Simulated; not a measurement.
# Zr3Ga2: a trial structure relaxed, part 3 of 4

Where does Zr3Ga2 go from the start given, Mg3P2 type (Pn-3m, No. 224)?

DFT PBE, scalar-relativistic, plane waves, PAW.

### 4 Relaxing cell and atoms (candidate A)

The input, input.yaml:

```yaml
crystal:
  lattice:
    - [6.3920009628, 0.0, 0.0]
    - [0.0, 6.3920009628, 0.0]
    - [0.0, 0.0, 6.3920009628]
  atoms:
    - { symbol: Zr, position: [0.0, 0.5, 0.5] }
    - { symbol: Zr, position: [0.0, 0.5, 0.0] }
    - { symbol: Zr, position: [0.5, 0.0, 0.5] }
    - { symbol: Zr, position: [0.0, 0.0, 0.5] }
    - { symbol: Zr, position: [0.5, 0.0, 0.0] }
    - { symbol: Zr, position: [0.5, 0.5, 0.0] }
    - { symbol: Ga, position: [0.25, 0.25, 0.25] }
    - { symbol: Ga, position: [0.25, 0.75, 0.75] }
    - { symbol: Ga, position: [0.75, 0.75, 0.25] }
    - { symbol: Ga, position: [0.75, 0.25, 0.75] }
basis:
  ecutwfc: 420
kpoints:
  mp_grid: { grid: [6, 6, 6] }
hamiltonian:
  xc: pbe
scf:
  occupations: { method: gaussian, width: 0.1 }
output:
  forces: true
  stress: true
  eigenvalues: true
relax:
  adjacent_minimum: "off"
  f_tol: 0.01
  max_steps: 80
  cell: { stress_tol: 0.05 }
```

On the command line:

```bash
> dft run input.yaml --threads 1 --pin off --max-ram 2560MiB --backend cpu --events-out ev --progress --plain --runs-dir out
```

Log:

```text
Warning: RAYON_NUM_THREADS=1 ignored (pool sized by the plan → 1); use --threads N
Engine: dft, x86_64-unknown-linux-gnu
Pseudopotentials: kind: paw
Pseudopotential: Zr, paw, valence charge 12, recommended cutoff 420 eV (normal), Zr.paw
Pseudopotential: Ga, paw, valence charge 13, recommended cutoff 420 eV (normal), Ga.paw
Functional definition: PBE
  parameter kappa = 0.804
  parameter beta = 0.06672455060314922
  exchange = pbe_x(kappa = kappa, mu = beta*pi^2/3)
  correlation = pbe_c(beta = beta)
Crystal: 10 atoms, lattice volume = 261.162 Å³
Basis set: ecut = 420 eV, 5137 PW (Γ), exchange–correlation on 90×90×90 points (8 copies of the dense FFT grid, shifted against one another)
Bands: 75, of which v1, the nominal top of the filled ones, is band 62 counted from 1 (61 counted from 0)
Symmetry: 48 space group operations
Space group: Pn-3m (ITA 224), of the structure as read, at distance tolerance 6.4e-5 Å
k-points: 20 of 216
Non-local potential: Zr, projectors of the file, l = 0: 3, l = 1: 2, l = 2: 2, l = 3: 2
Non-local potential: Ga, projectors of the file, l = 0: 2, l = 1: 2, l = 2: 3, l = 3: 1
PAW form: soft (Blöchl's): semilocal exchange-correlation on the pseudo side does not see the compensation charge
PAW one-centre angular grid: Zr, 590 points (default); XC on 64 Gauss nodes
PAW one-centre angular grid: Ga, 590 points (default); XC on 64 Gauss nodes
Initial density: superposition of atomic densities (neutral atoms: chi_scale 0, normalization atom), corrected by the library's trained network
Initial wavefunctions: pseudopotential atomic-orbital guess
Functional: x = pbe(κ = 0.804, μ = 0.2195149727645171), c = pbe(β = 0.06672455060314922)
SCF iter   1: F=—  HF=-40232.789214 eV  |F-HF|=—  |Δ(HF+E_count)|=         —  Δρ=3.58e-3  dr2=2.90e-2  ethr=1.77e-3  ⟨swp⟩=5.5  Hψ=5729  notcnv=0
preconditioner: auto → Kerker (q_TF=auto, 2.410 Å⁻¹)  [metal: Δε(μ)=0.004 eV  Ē_g=9.798 eV  σ=0.100 eV  W_gap=0.02  n_scr=80 (ndim 8)  ℏωp=20.0 eV  f_vac=0.007  D(μ)=18.73/eV (n_scr^D=202)]
SCF iter   2: F=—  HF=-40232.789808 eV  |F-HF|=—  |Δ(HF+E_count)|=   5.94e-4  Δρ=2.19e-3  dr2=1.19e-2  ethr=2.34e-5  ⟨swp⟩=2.0  Hψ=1882  notcnv=0
SCF iter   3: F=—  HF=-40232.791132 eV  |F-HF|=—  |Δ(HF+E_count)|=   1.32e-3  Δρ=3.95e-4  dr2=4.77e-4  ethr=9.58e-6  ⟨swp⟩=2.0  Hψ=1772  notcnv=0
SCF iter   4: F=—  HF=-40232.791040 eV  |F-HF|=—  |Δ(HF+E_count)|=   9.20e-5  Δρ=2.19e-4  dr2=2.21e-4  ethr=3.85e-7  ⟨swp⟩=2.0  Hψ=1913  notcnv=0
SCF iter   5: F=—  HF=-40232.791024 eV  |F-HF|=—  |Δ(HF+E_count)|=   1.55e-5  Δρ=1.07e-4  dr2=6.67e-5  ethr=1.78e-7  ⟨swp⟩=2.0  Hψ=2029  notcnv=0
SCF iter   6: F=—  HF=-40232.790906 eV  |F-HF|=—  |Δ(HF+E_count)|=   1.18e-4  Δρ=3.99e-5  dr2=1.14e-5  ethr=5.38e-8  ⟨swp⟩=2.0  Hψ=1740  notcnv=0
SCF iter   7: F=—  HF=-40232.790907 eV  |F-HF|=—  |Δ(HF+E_count)|=   7.65e-7  Δρ=1.08e-5  dr2=7.38e-7  ethr=9.17e-9  ⟨swp⟩=2.0  Hψ=1766  notcnv=0
SCF iter   8: F=-40232.790907 eV  HF=-40232.790907 eV  |F-HF|=2.89e-8  |Δ(HF+E_count)|=   2.86e-7  Δρ=3.43e-6  dr2=3.99e-8  ethr=8.06e-11  ⟨swp⟩=8.1  Hψ=6279  notcnv=0
SCF 1 converged in 8 iterations: F = -40232.790907 eV  dr2 = 3.99e-8
relax step   1: F+E_penalty+E_count = -40232.79090703 eV  Δ(F+E_penalty+E_count) = +0.000e0 eV  max|allowed force component| = 3.007e-18 eV/Å  Δτ_max = 0.0000 Å  P = +0.160 GPa  Ω = 261.162 Å³  (8 SCF iters, dr2 threshold 1.00e-7 eV, accepted)
Crystal: 10 atoms, lattice volume = 262.523 Å³
Initial density: handed on by an earlier stage of this run
Initial wavefunctions: those handed on with the density
iter 1 solved again at ethr=6.13e-7 eV; its pass at ethr=3.10e-3 eV (dr2=7.60e-4 eV) is discarded
SCF iter   1: F=—  HF=-40232.790813 eV  |F-HF|=—  |Δ(HF+E_count)|=         —  Δρ=3.50e-4  dr2=7.12e-4  ethr=6.13e-7  ⟨swp⟩=2.0  Hψ=6359  notcnv=0
preconditioner: auto → Kerker (q_TF=auto, 2.408 Å⁻¹)  [metal: Δε(μ)=0.010 eV  Ē_g=9.814 eV  σ=0.100 eV  W_gap=0.06  n_scr=80 (ndim 8)  ℏωp=20.0 eV  f_vac=0.007  D(μ)=18.60/eV (n_scr^D=202)]
SCF iter   2: F=—  HF=-40232.790698 eV  |F-HF|=—  |Δ(HF+E_count)|=   1.14e-4  Δρ=1.75e-4  dr2=2.38e-4  ethr=5.74e-7  ⟨swp⟩=1.8  Hψ=2104  notcnv=0
SCF iter   3: F=—  HF=-40232.790638 eV  |F-HF|=—  |Δ(HF+E_count)|=   6.08e-5  Δρ=9.57e-5  dr2=3.33e-5  ethr=1.92e-7  ⟨swp⟩=2.0  Hψ=2261  notcnv=0
SCF iter   4: F=—  HF=-40232.790507 eV  |F-HF|=—  |Δ(HF+E_count)|=   1.31e-4  Δρ=3.92e-5  dr2=8.15e-6  ethr=2.69e-8  ⟨swp⟩=2.0  Hψ=2249  notcnv=0
SCF iter   5: F=—  HF=-40232.790506 eV  |F-HF|=—  |Δ(HF+E_count)|=   7.27e-7  Δρ=1.07e-5  dr2=7.82e-7  ethr=6.57e-9  ⟨swp⟩=2.0  Hψ=1831  notcnv=0
SCF iter   6: F=—  HF=-40232.790506 eV  |F-HF|=—  |Δ(HF+E_count)|=   1.64e-7  Δρ=4.62e-6  dr2=9.30e-8  ethr=6.30e-10  ⟨swp⟩=2.0  Hψ=2225  notcnv=0
SCF iter   7: F=-40232.790506 eV  HF=-40232.790506 eV  |F-HF|=3.18e-9  |Δ(HF+E_count)|=   5.15e-8  Δρ=1.18e-6  dr2=7.49e-9  ethr=5.13e-11  ⟨swp⟩=4.0  Hψ=4487  notcnv=0
SCF 2 converged in 7 iterations: F = -40232.790506 eV  dr2 = 7.49e-9
relax step   2: F+E_penalty+E_count = -40232.79050617 eV  Δ(F+E_penalty+E_count) = +4.009e-4 eV  max|allowed force component| = 1.573e-17 eV/Å  Δτ_max = 0.0000 Å  P = -0.209 GPa  Ω = 262.523 Å³  energy of the carried Pulay correction = -1.841e-4 eV  (7 SCF iters, dr2 threshold 6.37e-8 eV, rejected (line search))
Crystal: 10 atoms, lattice volume = 261.750 Å³
iter 1 solved again at ethr=1.88e-7 eV; its pass at ethr=3.10e-3 eV (dr2=2.34e-4 eV) is discarded
SCF iter   1: F=—  HF=-40232.791295 eV  |F-HF|=—  |Δ(HF+E_count)|=         —  Δρ=1.98e-4  dr2=2.26e-4  ethr=1.88e-7  ⟨swp⟩=2.0  Hψ=6346  notcnv=0
preconditioner: auto → Kerker (q_TF=auto, 2.409 Å⁻¹)  [metal: Δε(μ)=0.013 eV  Ē_g=9.807 eV  σ=0.100 eV  W_gap=0.07  n_scr=80 (ndim 8)  ℏωp=20.0 eV  f_vac=0.006  D(μ)=18.64/eV (n_scr^D=202)]
SCF iter   2: F=—  HF=-40232.791258 eV  |F-HF|=—  |Δ(HF+E_count)|=   3.64e-5  Δρ=9.95e-5  dr2=7.54e-5  ethr=1.82e-7  ⟨swp⟩=1.8  Hψ=2064  notcnv=0
SCF iter   3: F=—  HF=-40232.791250 eV  |F-HF|=—  |Δ(HF+E_count)|=   8.05e-6  Δρ=5.39e-5  dr2=1.03e-5  ethr=6.08e-8  ⟨swp⟩=2.0  Hψ=2260  notcnv=0
SCF iter   4: F=—  HF=-40232.791118 eV  |F-HF|=—  |Δ(HF+E_count)|=   1.32e-4  Δρ=2.19e-5  dr2=2.50e-6  ethr=8.33e-9  ⟨swp⟩=2.0  Hψ=2245  notcnv=0
SCF iter   5: F=—  HF=-40232.791118 eV  |F-HF|=—  |Δ(HF+E_count)|=   2.46e-7  Δρ=5.87e-6  dr2=2.38e-7  ethr=2.01e-9  ⟨swp⟩=2.0  Hψ=1831  notcnv=0
SCF iter   6: F=—  HF=-40232.791118 eV  |F-HF|=—  |Δ(HF+E_count)|=   4.50e-8  Δρ=2.55e-6  dr2=2.87e-8  ethr=1.92e-10  ⟨swp⟩=2.0  Hψ=2222  notcnv=0
SCF iter   7: F=—  HF=-40232.791118 eV  |F-HF|=—  |Δ(HF+E_count)|=   1.58e-8  Δρ=6.62e-7  dr2=2.33e-9  ethr=2.32e-11  ⟨swp⟩=2.0  Hψ=2245  notcnv=0
SCF iter   8: F=—  HF=-40232.791118 eV  |F-HF|=—  |Δ(HF+E_count)|=   1.47e-9  Δρ=2.87e-7  dr2=4.48e-10  ethr=1.88e-12  ⟨swp⟩=2.0  Hψ=2195  notcnv=0
SCF iter   9: F=-40232.791118 eV  HF=-40232.791118 eV  |F-HF|=1.46e-11  |Δ(HF+E_count)|=  2.04e-10  Δρ=9.56e-8  dr2=2.57e-11  ethr=1.00e-12  ⟨swp⟩=4.0  Hψ=4676  notcnv=0
SCF 3 converged in 9 iterations: F = -40232.791118 eV  dr2 = 2.57e-11
relax step   3: F+E_penalty+E_count = -40232.79111817 eV  Δ(F+E_penalty+E_count) = -2.111e-4 eV  max|allowed force component| = 1.729e-17 eV/Å  Δτ_max = 0.0000 Å  P = -0.001 GPa  Ω = 261.750 Å³  energy of the carried Pulay correction = -7.957e-5 eV  (9 SCF iters, accepted)
Initial wavefunctions: pseudopotential atomic-orbital guess (no wavefunctions were taken with the density)
iter 1 solved again at ethr=2.05e-8 eV; its pass at ethr=3.10e-3 eV (dr2=2.54e-5 eV) is discarded
SCF iter   1: F=—  HF=-40232.791308 eV  |F-HF|=—  |Δ(HF+E_count)|=         —  Δρ=2.03e-6  dr2=1.81e-9  ethr=2.05e-8  ⟨swp⟩=3.5  Hψ=10234  notcnv=0
eigensolver tolerance schedule: the retry pair's looser diagonalisation over-reported the residual by 14026.23 of it (diagonalisation noise at 0.10 of the residual, at the tolerance the schedule requests for it); recorded, not acted on — ethr = c·dr2/N_el stays at c = 1.0e-1
preconditioner: auto → Kerker (q_TF=auto, 2.409 Å⁻¹)  [metal: Δε(μ)=0.012 eV  Ē_g=9.812 eV  σ=0.100 eV  W_gap=0.07  n_scr=80 (ndim 8)  ℏωp=20.0 eV  f_vac=0.006  D(μ)=18.62/eV (n_scr^D=202)]
SCF iter   2: F=—  HF=-40232.791190 eV  |F-HF|=—  |Δ(HF+E_count)|=   1.18e-4  Δρ=1.51e-6  dr2=2.07e-9  ethr=1.46e-12  ⟨swp⟩=3.1  Hψ=4001  notcnv=0
SCF iter   3: F=—  HF=-40232.791190 eV  |F-HF|=—  |Δ(HF+E_count)|=   4.18e-9  Δρ=5.29e-7  dr2=2.48e-10  ethr=1.46e-12  ⟨swp⟩=2.0  Hψ=1980  notcnv=0
iter 4 did not close the SCF: its close was put off for the readings that it lacked (scf_convergence_deferred on its scf_iter line)
SCF iter   4: F=-40232.791190 eV  HF=-40232.791190 eV  |F-HF|=2.18e-11  |Δ(HF+E_count)|=  4.00e-10  Δρ=6.41e-8  dr2=7.57e-12  ethr=1.00e-12  ⟨swp⟩=2.0  Hψ=2222  notcnv=0
iter 5 did not close the SCF: its close was put off for the readings that it lacked (scf_convergence_deferred on its scf_iter line)
SCF iter   5: F=-40232.791190 eV  HF=-40232.791190 eV  |F-HF|=1.46e-11  |Δ(HF+E_count)|=  2.18e-11  Δρ=2.04e-8  dr2=1.99e-12  ethr=1.00e-12  ⟨swp⟩=1.0  Hψ=1500  notcnv=0
iter 6 did not close the SCF: its close was put off for the readings that it lacked (scf_convergence_deferred on its scf_iter line)
SCF iter   6: F=-40232.791190 eV  HF=-40232.791190 eV  |F-HF|=1.46e-11  |Δ(HF+E_count)|=    0.00e0  Δρ=1.02e-8  dr2=6.56e-13  ethr=1.00e-12  ⟨swp⟩=1.0  Hψ=1500  notcnv=0
iter 7 did not close the SCF: its close was put off for the readings that it lacked (scf_convergence_deferred on its scf_iter line)
SCF iter   7: F=-40232.791190 eV  HF=-40232.791190 eV  |F-HF|=0.00e0  |Δ(HF+E_count)|=    0.00e0  Δρ=3.76e-9  dr2=1.16e-13  ethr=1.00e-12  ⟨swp⟩=1.0  Hψ=1500  notcnv=0
SCF iter   8: F=-40232.791190 eV  HF=-40232.791190 eV  |F-HF|=7.28e-12  |Δ(HF+E_count)|=  7.28e-12  Δρ=8.96e-10  dr2=3.28e-15  ethr=1.00e-12  ⟨swp⟩=1.0  Hψ=3080  notcnv=0
SCF 4 converged in 8 iterations: F = -40232.791190 eV  dr2 = 3.28e-15
relax step   4: F+E_penalty+E_count = -40232.79118999 eV  Δ(F+E_penalty+E_count) = -7.182e-5 eV  max|allowed force component| = 1.694e-17 eV/Å  Δτ_max = 0.0000 Å  P = -0.001 GPa  Ω = 261.750 Å³  stress off target by 5.84e-4 GPa  SCF on the basis re-selected at this cell (its energy is not comparable with the rows above)  (8 SCF iters)
basis re-selected at this cell: Δ(F+E_penalty+E_count) = -7.182e-5 eV, ΔP = +0.000 GPa vs the last step (what re-selecting the basis moved, of the pressure what is left beyond the Pulay correction that the steps carried, after the strain that the cell walked since its last selection, with what the two solves' SCF thresholds leave and, on support functions, any second-order correction that the steps lacked; it is no measure of the basis error at this ecutwfc). This SCF's stress stands 5.84e-4 GPa from its target on what of the cell is left free (relax.cell.stress_tol is 5.00e-2 GPa) and its largest allowed force component is 1.69e-17 eV/Å (relax.f_tol is 1.00e-2 eV/Å): within both
SCF converged after 8 iterations
Free energy (F): -40232.791190 eV
Harris-Foulkes:  -40232.791190 eV  (|F-HF|=7.28e-12)
Internal energy: -40232.698075 eV  (E = F + TS)
E sigma→0 (E₀):  -40232.744632 eV
Entropy (-TS):   -0.093115 eV (-9.312 meV/atom)
Fermi energy:    9.193245 eV
--- Per-component energies (eV) ---
  E_band       = -1056.579915
  E_kinetic    = 2452.617312
  E_local      = -13611.521487  (includes V_loc(G=0)·N_el)
  E_nonlocal   = 2164.469750
  E_hartree    = 5701.816003
  E_xc         = -1244.653874
  E_vxc        = -1374.501835  (∫ρ·V_xc dr)
  E_paw        = -25658.725404  (= ΣΔE_a)
  E_vpaw       = -2091.275385  (= ΣTr[D̂ρ^β])
  E_aug_tail   = -0.000272  (compensation charges beyond the density's cutoff)
  E_ewald      = -10036.700102
  E_smearing   = -0.093115  (= −TS)
  E_closure    = -0.000000  (closes the sum)
  Σ components = -40232.791190   (vs F -40232.791190, Δ=0.00e0)
--- Forces (eV/Å), atoms counted from 1 ---
  atom   1  Zr     0.00000000     0.00000000     0.00000000
  atom   2  Zr    -0.00000000    -0.00000000     0.00000000
  atom   3  Zr     0.00000000     0.00000000    -0.00000000
  atom   4  Zr    -0.00000000    -0.00000000     0.00000000
  atom   5  Zr    -0.00000000    -0.00000000     0.00000000
  atom   6  Zr     0.00000000     0.00000000    -0.00000000
  atom   7  Ga    -0.00000000     0.00000000    -0.00000000
  atom   8  Ga    -0.00000000    -0.00000000     0.00000000
  atom   9  Ga    -0.00000000    -0.00000000    -0.00000000
  atom  10  Ga    -0.00000000     0.00000000     0.00000000
  max |Σ_I F_I| component: 6.94e-18 eV/Å
--- Stress (GPa, compression-positive) ---
       -0.000584      -0.000000      -0.000000
       -0.000000      -0.000584       0.000000
       -0.000000       0.000000      -0.000584
  P = ⅓ Tr σ = -0.0006 GPa (-0.006 kbar)
--- Band table (eV; the first three rows and the last of 20) ---
  k-point 0: bands = ["-39.7254", "-39.7004", "-39.7004", "-39.6533", "-39.6533", "-39.6306", "-17.9531", "-17.9531", "-17.9531", "-17.9191", "-17.9191", "-17.9191", "-17.8389", "-17.8389", "-17.8389", "-17.8169", "-17.8169", "-17.8169", "-17.4077", "-17.4077", "-17.4077", "-17.4034", "-17.4034", "-17.4034", "-4.8067", "-4.8067", "-4.8003", "-4.7951", "-4.7951", "-4.7951", "-4.7889", "-4.7889", "-4.7889", "-4.7840", "-4.7840", "-4.7840", "-4.7467", "-4.7467", "-4.7343", "-4.7343", "-4.7343", "-4.7325", "-4.7325", "-4.7325", "1.9497", "3.6137", "3.6137", "3.6137", "6.0098", "6.0098", "6.8887", "7.3708", "7.3708", "7.3708", "8.2567", "8.2567", "8.6042", "8.6604", "8.6604", "8.6604", "9.0815", "9.2221", "9.2221", "9.2221", "10.2247", "10.2247", "10.2247", "10.9277", "10.9277", "11.3645", "11.3645", "11.3971", "11.3971", "11.3971", "11.6962"]
  k-point 1: bands = ["-39.7232", "-39.7016", "-39.6973", "-39.6565", "-39.6523", "-39.6326", "-17.9501", "-17.9501", "-17.9259", "-17.9197", "-17.9197", "-17.8861", "-17.8398", "-17.8389", "-17.8389", "-17.8192", "-17.8192", "-17.8102", "-17.4433", "-17.4394", "-17.4078", "-17.4078", "-17.4036", "-17.4036", "-4.8060", "-4.8053", "-4.7991", "-4.7959", "-4.7947", "-4.7947", "-4.7898", "-4.7891", "-4.7891", "-4.7851", "-4.7838", "-4.7838", "-4.7460", "-4.7458", "-4.7352", "-4.7345", "-4.7345", "-4.7335", "-4.7327", "-4.7327", "2.0443", "3.4785", "3.6171", "3.6171", "6.0632", "6.1705", "6.9703", "7.2196", "7.4595", "7.4595", "8.1379", "8.3689", "8.5938", "8.5938", "8.6583", "8.7688", "8.9693", "9.2055", "9.2144", "9.2144", "9.9727", "10.0872", "10.0872", "10.9071", "10.9806", "11.2880", "11.3515", "11.3515", "11.3604", "11.5534", "11.7177"]
  k-point 2: bands = ["-39.7177", "-39.7051", "-39.6887", "-39.6652", "-39.6492", "-39.6378", "-17.9426", "-17.9426", "-17.9226", "-17.9226", "-17.8728", "-17.8426", "-17.8374", "-17.8374", "-17.8249", "-17.8249", "-17.7952", "-17.7695", "-17.5396", "-17.5360", "-17.4081", "-17.4081", "-17.4041", "-17.4041", "-4.8041", "-4.8017", "-4.7983", "-4.7958", "-4.7938", "-4.7938", "-4.7926", "-4.7897", "-4.7897", "-4.7879", "-4.7832", "-4.7832", "-4.7439", "-4.7433", "-4.7376", "-4.7362", "-4.7351", "-4.7351", "-4.7330", "-4.7330", "2.3115", "3.1314", "3.6241", "3.6241", "6.2327", "6.6116", "6.8807", "7.2456", "7.7078", "7.7078", "7.7731", "8.2734", "8.3876", "8.3876", "8.8043", "8.8593", "8.9489", "9.1361", "9.1691", "9.1691", "9.8902", "9.8902", "9.9931", "10.8804", "10.9464", "11.1204", "11.2782", "11.2940", "11.4198", "11.4198", "11.9640"]
  k-point 19: bands = ["-39.6775", "-39.6775", "-39.6775", "-39.6773", "-39.6773", "-39.6773", "-17.8645", "-17.8456", "-17.8326", "-17.8326", "-17.8301", "-17.8301", "-17.6844", "-17.6844", "-17.6844", "-17.6721", "-17.6721", "-17.6721", "-17.6648", "-17.6648", "-17.6648", "-17.6624", "-17.6624", "-17.6624", "-4.8040", "-4.8040", "-4.8040", "-4.7958", "-4.7958", "-4.7958", "-4.7949", "-4.7838", "-4.7838", "-4.7838", "-4.7836", "-4.7836", "-4.7405", "-4.7405", "-4.7405", "-4.7401", "-4.7401", "-4.7308", "-4.7308", "-4.7308", "3.2365", "3.2365", "3.2365", "3.3491", "6.6136", "6.6136", "6.6136", "7.3441", "7.9939", "7.9939", "7.9939", "8.3930", "8.3930", "8.8532", "8.8532", "8.8532", "9.7047", "9.7047", "9.7047", "10.0674", "10.0674", "10.0674", "10.4171", "10.4171", "10.7473", "10.7547", "10.7547", "10.7547", "10.8916", "10.8916", "10.8916"]
--- Relaxed structure (3 steps of the walk, 2 accepted, 1 SCFs on fresh bases) ---
  F+E_penalty+E_count = -40232.79118999 eV   max|allowed force component| = 1.694e-17 eV/Å   (the final SCF, on the basis selected at the relaxed cell)
  cell:  # Å, volume = 261.7498 Å³
    - [6.3967905611746785, 3.209883240645393e-35, 0.0]
    - [-3.209883240645393e-35, 6.3967905611746785, -3.209883240645393e-35]
    - [0.0, -3.209883240645393e-35, 6.3967905611746785]
  atoms:
    - { symbol: Zr, position: [7.022560103579406e-36, 0.5000000000000001, 0.5000000000000001] }
    - { symbol: Zr, position: [-3.020877809919633e-36, 0.5000000000000001, -4.142918139318353e-36] }
    - { symbol: Zr, position: [0.5000000000000001, -6.316380875286503e-37, 0.5000000000000001] }
    - { symbol: Zr, position: [-4.276307549107011e-36, 3.099342168618837e-37, 0.5000000000000001] }
    - { symbol: Zr, position: [0.5000000000000001, 4.46854522792008e-36, 8.788008174311657e-37] }
    - { symbol: Zr, position: [0.5000000000000001, 0.5000000000000001, 8.788008174311652e-37] }
    - { symbol: Ga, position: [0.25000000000000006, 0.25000000000000006, 0.25000000000000006] }
    - { symbol: Ga, position: [0.25000000000000006, 0.7500000000000001, 0.7500000000000001] }
    - { symbol: Ga, position: [0.7500000000000001, 0.7500000000000001, 0.25000000000000006] }
    - { symbol: Ga, position: [0.7500000000000001, 0.25000000000000006, 0.7500000000000001] }
```

It took 96 s on 1 thread of Intel Xeon Platinum 8375C at 2.90GHz (Ice Lake), shared host; peak memory 0.71 GiB.

The steps of the relaxation:

| step | energy from step 1 (eV/cell) | largest force component (eV/Å) | pressure (GPa) | volume (Å³) |
| --- | --- | --- | --- | --- |
| 1 | 0.0000 | 0.0000 | 0.16 | 261.16 |
| 2 | 0.0004 | 0.0000 | -0.21 | 262.52 |
| 3 | -0.0002 | 0.0000 | 0.00 | 261.75 |
| 4 | -0.0003 | 0.0000 | 0.00 | 261.75 |

Step 1 is the start. Step 4 repeats the geometry before it on a plane-wave basis chosen anew for that cell, so its energy need not be comparable with the rows above. Step 2 was tried and not accepted.

|  | before | after | change |
| --- | --- | --- | --- |
| a (Å) | 6.392 | 6.397 | +0.1 % |
| b (Å) | 6.392 | 6.397 | +0.1 % |
| c (Å) | 6.392 | 6.397 | +0.1 % |
| volume (Å³/atom) | 26.12 | 26.17 | +0.2 % |
| shortest distance (Å) | 2.768 | 2.770 | +0.1 % |
| space group (0.01 Å) | Pn-3m | Pn-3m | same |

Forces and stress were held to the start's 48 operations: a distortion of lower symmetry was not tested.

[end of part 3 of 4]
